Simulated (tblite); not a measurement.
# GFN1-xTB run of CH5FSSi (SMILES C[SiH](F)S)

What is the vertical singlet–triplet gap of CH5FSSi at GFN1-xTB? The job is set up through an ASE script.

The results are computed with tblite 0.8.0.

34 further runs of the same task are left out: 34 set aside as unsound or not needed.

## Step 1: The molecule

CH5FSSi has 9 atoms, charge 0, and is taken as a singlet. SMILES: `C[SiH](F)S`. The shape is that of a PBE0-D4/def2-TZVP optimisation. This is one conformer, not always the lowest.

Bond lengths: C1–Si2 1.851 Å, Si2–F3 1.602 Å, Si2–S4 2.125 Å, C1–H5 1.092 Å, C1–H6 1.093 Å, C1–H7 1.093 Å, Si2–H8 1.481 Å, S4–H9 1.344 Å. Some angles: C1–Si2–F3 107.5°, C1–Si2–S4 112.7°, F3–Si2–S4 110.8°, C1–Si2–H8 113.7°, F3–Si2–H8 107.4°, S4–Si2–H8 104.8°, Si2–C1–H5 110.4°, Si2–C1–H6 110.9°, Si2–C1–H7 110.3°, Si2–S4–H9 94.5°.

## Step 2: Energy and gradient at GFN1-xTB

File job.py:

```python
import json
import numpy as np
from ase import Atoms
from ase.units import Bohr
from tblite.ase import TBLite
from ase.units import Hartree
from ase.units import Debye

atoms = Atoms(["C", "Si", "F", "S", "H", "H", "H", "H", "H"], positions=Bohr * np.array([
    [-0.445031, 0.885148, -1.952087],
    [0.996642, -1.057491, 0.575233],
    [3.646793, 0.212594, 1.299376],
    [-1.358335, -1.379878, 3.811389],
    [-2.223263, 0.047432, -2.579476],
    [-0.828834, 2.799818, -1.280856],
    [0.831291, 1.016484, -3.570638],
    [1.517828, -3.696682, -0.194453],
    [-1.969662, 1.085270, 3.859010],
]))
start = atoms.get_positions()

atoms.calc = TBLite(
    method="GFN1-xTB",
    multiplicity=1,
    accuracy=0.1,
    spin_polarization=1.0,
    verbosity=0,
)
print(f"E: {atoms.get_potential_energy() / Hartree:.6f} Eh")
print(f"Dipole: {np.linalg.norm(atoms.get_dipole_moment()) / Debye:.4f} D")
for a, q in zip(atoms, atoms.get_charges()):
    print(f"{a.symbol}{a.index + 1} {q:+.4f}")
print("Forces (eV/angstrom):")
for a, F in zip(atoms, atoms.get_forces()):
    print(f"{a.symbol:<2} {F[0]:11.6f} {F[1]:11.6f} {F[2]:11.6f}")
json.dump(dict(energy=atoms.get_potential_energy(), forces=atoms.get_forces().tolist(), dipole=atoms.get_dipole_moment().tolist(), charges=atoms.get_charges().tolist(),
               symbols=atoms.get_chemical_symbols(), start=start.tolist(), final=atoms.positions.tolist()), open("results.json", "w"))
```

Command:

```sh
$ python job.py
```

The program printed:

```text
E: -15.632119 Eh
Dipole: 2.3719 D
C1 -0.1826
Si2 +0.3962
F3 -0.2461
S4 -0.2035
H5 +0.0425
H6 +0.0489
H7 +0.0524
H8 -0.0549
H9 +0.1470
Forces (eV/angstrom):
C    -0.046220    0.175705   -0.404664
Si    0.104837   -1.233577    1.383171
F    -0.053845   -0.097911   -0.130243
S     0.225292    0.542765   -0.444589
H    -0.078645    0.201729   -0.218478
H    -0.104849    0.129115   -0.194051
H    -0.172371    0.176487   -0.191993
H     0.047314    0.568488    0.116600
H     0.078487   -0.462800    0.084247
```

Wall time 0.69 s (1 thread of Intel Xeon at 2.50GHz (Skylake/Cascade Lake), shared host).

## Step 3: The triplet at the same level

File calc.py:

```python
import json
import numpy as np
from ase import Atoms
from tblite.ase import TBLite
from ase.units import kJ, mol as mol_
from ase.units import Debye

molecule = Atoms(
    symbols=["C", "Si", "F", "S", "H", "H", "H", "H", "H"],
    positions=[
        [-0.235500, 0.468400, -1.033000],
        [0.527400, -0.559600, 0.304400],
        [1.929800, 0.112500, 0.687600],
        [-0.718800, -0.730200, 2.016900],
        [-1.176500, 0.025100, -1.365000],
        [-0.438600, 1.481600, -0.677800],
        [0.439900, 0.537900, -1.889500],
        [0.803200, -1.956200, -0.102900],
        [-1.042300, 0.574300, 2.042100],
    ],
)
start = molecule.get_positions()

molecule.calc = TBLite(
    method="GFN1-xTB",
    charge=0,
    multiplicity=3,
    accuracy=0.1,
    spin_polarization=1.0,
)
print(f"Energy: {molecule.get_potential_energy() / (kJ / mol_):.6f} kJ/mol")
print(f"Dipole: {np.linalg.norm(molecule.get_dipole_moment()) / Debye:.4f} D")
print("Charges:", np.round(molecule.get_charges(), 4))
print("Forces (eV/angstrom):")
for a, F in zip(molecule, molecule.get_forces()):
    print(f"{a.symbol:<2} {F[0]:11.6f} {F[1]:11.6f} {F[2]:11.6f}")
json.dump(dict(energy=molecule.get_potential_energy(), forces=molecule.get_forces().tolist(), dipole=molecule.get_dipole_moment().tolist(), charges=molecule.get_charges().tolist(),
               symbols=molecule.get_chemical_symbols(), start=start.tolist(), final=molecule.positions.tolist()), open("results.json", "w"))
```

Command:

```sh
$ python calc.py
```

The program printed:

```text
------------------------------------------------------------
  cycle        total energy    energy error   density error
------------------------------------------------------------
      1     -15.21251808065  -1.5314253E+01   3.6622836E-01
      2     -14.92870441797   2.8381366E-01   3.1722587E-01
      3     -15.12841803001  -1.9971361E-01   2.1876035E-01
      4     -15.25149451032  -1.2307648E-01   1.5760392E-01
      5     -15.30049201284  -4.8997503E-02   1.2729497E-01
      6     -15.31324055050  -1.2748538E-02   1.1656355E-01
      7     -15.34150134124  -2.8260791E-02   8.3829580E-02
      8     -15.37880756528  -3.7306224E-02   3.5743481E-02
      9     -15.37875941781   4.8147475E-05   3.8309216E-02
     10     -15.37879316539  -3.3747582E-05   1.2511050E-02
     11     -15.37878104706   1.2118326E-05   1.0922655E-02
     12     -15.37900508179  -2.2403472E-04   1.6923681E-03
     13     -15.37901650968  -1.1427893E-05   1.2800405E-03
     14     -15.37901756736  -1.0576768E-06   5.1472727E-04
     15     -15.37901781983  -2.5247602E-07   3.4517497E-04
     16     -15.37901786230  -4.2467224E-08   9.2570398E-05
     17     -15.37901787595  -1.3650659E-08   5.0355706E-05
     18     -15.37901788262  -6.6718542E-09   2.3711669E-05
     19     -15.37901788318  -5.5482907E-10   5.4757514E-06
     20     -15.37901788341  -2.2798652E-10   1.9609768E-06
------------------------------------------------------------

 total:                                   0.032 sec
Energy: -40377.605897 kJ/mol
Dipole: 2.2893 D
Charges: [-0.1703  0.3801 -0.2392 -0.023   0.0308  0.0503  0.0434 -0.0615 -0.0106]
Forces (eV/angstrom):
C    -0.424963    0.693764   -0.425119
Si    0.852554   -2.360156    0.991412
F    -0.229519   -0.120280    0.057374
S     1.512904   -2.543304   -0.713658
H    -0.018797    0.181094   -0.219230
H    -0.161482    0.205014   -0.250852
H    -0.109648    0.038086   -0.148221
H     0.059553    0.594494    0.050670
H    -1.480602    3.311288    0.657624
```

Run time: 0.55 s. Hardware: 1 thread of Intel Xeon at 2.50GHz (Skylake/Cascade Lake), shared host.

## Step 4: Results

Level: GFN1-xTB.

| quantity | value |
| --- | --- |
| singlet: total energy | -15.63212 Eh |
| singlet: dipole moment | 2.37 D |
| singlet: largest force on an atom | 1.856 eV/Å |
| triplet: total energy | -15.37902 Eh |
| triplet: dipole moment | 2.29 D |
| triplet: largest force on an atom | 3.686 eV/Å |
| vertical energy of the triplet above the singlet | 6.887 eV |

What this shows: At this shape the triplet lies 6.89 eV (665 kJ/mol) above the singlet. The largest force (singlet) is 1.86 eV/Å: the shape isn't a stationary point for this species at this level. Mulliken charges (triplet) run from -0.24 on F3 to +0.38 on Si2.
